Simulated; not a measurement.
# GeMo3: the cost of one run

Program: an electronic-structure code. Level of theory: DFT PBE, scalar-relativistic, plane waves, PAW. These are calculated values, not measurements.

## Step 1: The starting structure

Symmetry: Im-3m, No. 229, cubic system. Conventional cell: a = 5.644 Å, b = 5.644 Å, c = 5.644 Å, α = 90.00°, β = 90.00°, γ = 90.00°. Ge (site symmetry m-3m) has 6 Mo at 2.82 Å as nearest neighbours. Around Mo (site symmetry 4/mmm) lie 2 Ge at 2.82 Å and 4 Mo at 2.82 Å.

As a file:

```
Ge Mo
1.0
    -2.82199    2.82199    2.82199
     2.82199   -2.82199    2.82199
     2.82199    2.82199   -2.82199
Ge Mo
1 3
Direct
  0.00000 0.00000 0.00000
  0.00000 0.50000 0.50000
  0.50000 0.00000 0.50000
  0.50000 0.50000 0.00000
```

The cell is invented: random cell by space group and Wyckoff sites (Im-3m, No. 229). Lengths come from tabulated atomic sizes and are only a guess.

## Step 2: Probe: one point on a coarse mesh

The input, input.yaml:

```yaml
crystal:
  lattice:
    - [-2.82199356, 2.82199356, 2.82199356]
    - [2.82199356, -2.82199356, 2.82199356]
    - [2.82199356, 2.82199356, -2.82199356]
  atoms:
    - { symbol: Ge, position: [0.0, 0.0, 0.0] }
    - { symbol: Mo, position: [0.0, 0.5, 0.5] }
    - { symbol: Mo, position: [0.5, 0.0, 0.5] }
    - { symbol: Mo, position: [0.5, 0.5, 0.0] }
basis:
  ecutwfc: 420
kpoints:
  mp_grid: { grid: [4, 4, 4] }
hamiltonian:
  xc: pbe
scf:
  occupations: { method: gaussian, width: 0.1 }
  lower_state_search: "off"
output:
  forces: true
  stress: true
  eigenvalues: true
```

Launch:

```sh
$ dft run input.yaml --threads 1 --pin off --max-ram 2560MiB --backend cpu --events-out ev --progress --plain --runs-dir out
```

Q: Estimate wall time and peak memory on 1 thread of Intel Xeon Platinum 8259CL at 2.50GHz (Skylake/Cascade Lake), shared host.

About 1.8 s, with a peak of 0.39 GiB.
